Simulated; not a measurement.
# CCl2F2: one candidate structure

Aim: relax CCl2F2 from this start, Mn2ZnAs2 type (P-3m1, No. 164), and see where it ends.

Computed with an electronic-structure code (DFT PBE, scalar-relativistic, plane waves, PAW, unless a step's input says otherwise).

4 further runs of the same task are left out: 2 that didn't finish, 2 set aside as unsound or not needed. Runs told in other sessions of the task aren't counted.

### 1 The system as given

It takes space group P-3m1 (No. 164, trigonal). Conventional cell: a = 4.269 Å, b = 4.269 Å, c = 6.844 Å, α = 90.00°, β = 90.00°, γ = 120.00°. Around C (site symmetry -3m) lie 6 F at 2.93 Å. Around Cl (site symmetry 3m) lie 4 F at 2.64 to 2.73 Å. F (site symmetry 3m) has 4 Cl at 2.64 to 2.73 Å and 3 C at 2.93 Å in its first shell of neighbours.

As a file:

```
C Cl F
1.0
     4.26862    0.00000    0.00000
    -2.13431    3.69674    0.00000
     0.00000    0.00000    6.84396
C Cl F
1 2 2
Direct
  0.00000 0.00000 0.00000
  0.33333 0.66667 0.36944
  0.66667 0.33333 0.63056
  0.33333 0.66667 0.76793
  0.66667 0.33333 0.23207
```

This is candidate A: Mn2ZnAs2 type (P-3m1, No. 164).

### 2 Quick check of gap, pressure and forces (candidate A)

input.yaml reads:

```yaml
crystal:
  lattice:
    - [4.268622009, 0.0, 0.0]
    - [-2.1343110045, 3.6967350989, 0.0]
    - [0.0, 0.0, 6.8439566484]
  atoms:
    - { symbol: C, position: [0.0, 0.0, 0.0] }
    - { symbol: Cl, position: [0.3333333333, 0.6666666667, 0.36944] }
    - { symbol: Cl, position: [0.6666666667, 0.3333333333, 0.63056] }
    - { symbol: F, position: [0.3333333333, 0.6666666667, 0.76793] }
    - { symbol: F, position: [0.6666666667, 0.3333333333, 0.23207] }
basis:
  ecutwfc: 420
kpoints:
  mp_grid: { grid: [6, 6, 4] }
hamiltonian:
  xc: pbe
scf:
  occupations: { method: gaussian, width: 0.1 }
  lower_state_search: "off"
output:
  forces: true
  stress: true
  eigenvalues: true
```

Launch:

```console
$ dft run input.yaml --threads 1 --pin off --max-ram 2560MiB --backend cpu --events-out ev --progress --plain --runs-dir out
```

Standard output, shortened:

```text
Warning: RAYON_NUM_THREADS=1 ignored (pool sized by the plan → 1); use --threads N
[...]
Pseudopotentials: kind: paw
Pseudopotential: C, paw, valence charge 4, recommended cutoff 420 eV (normal), C.paw
Pseudopotential: Cl, paw, valence charge 7, recommended cutoff 420 eV (normal), Cl.paw
Pseudopotential: F, paw, valence charge 7, recommended cutoff 420 eV (normal), F.paw
Functional definition: PBE
[...]
Crystal: 5 atoms, lattice volume = 107.997 Å³
Basis set: ecut = 420 eV, 2069 PW (Γ), exchange–correlation on 60×60×96 points (8 copies of the dense FFT grid, shifted against one another)
Bands: 21, of which v1, the nominal top of the filled ones, is band 16 counted from 1 (15 counted from 0)
Symmetry: 12 space group operations
[...]
SCF converged after 12 iterations
Free energy (F): -4011.902558 eV
[...]
E sigma→0 (E₀):  -4011.879265 eV
Entropy (-TS):   -0.046588 eV (-9.318 meV/atom)
Fermi energy:    -0.587386 eV
[...]
--- Forces (eV/Å), atoms counted from 1 ---
  atom   1  C      0.00000000    -0.00000000     0.00000000
  atom   2  Cl    -0.00000000    -0.00000000     0.00211600
  atom   3  Cl     0.00000000     0.00000000    -0.00211600
  atom   4  F      0.00000000    -0.00000000     1.26847563
  atom   5  F     -0.00000000     0.00000000    -1.26847563
[...]
--- Stress (GPa, compression-positive) ---
       -6.450002       0.000000      -0.000000
        0.000000      -6.450002      -0.000000
       -0.000000      -0.000000      -4.580108
  P = ⅓ Tr σ = -5.8267 GPa (-58.267 kbar)
--- Band table (eV; the first three rows and the last of 24) ---
[... band rows left out ...]
[...]
```

Wall time 3.4 s (1 thread of Arm Neoverse V2, shared host); peak memory 0.35 GiB.

From the probe: pressure -5.8 GPa, largest force 1.27 eV/Å, gap on this mesh none (metal). Stress or forces are large, so a loose relaxation on a coarse mesh comes first.

[end of part 1 of 4]
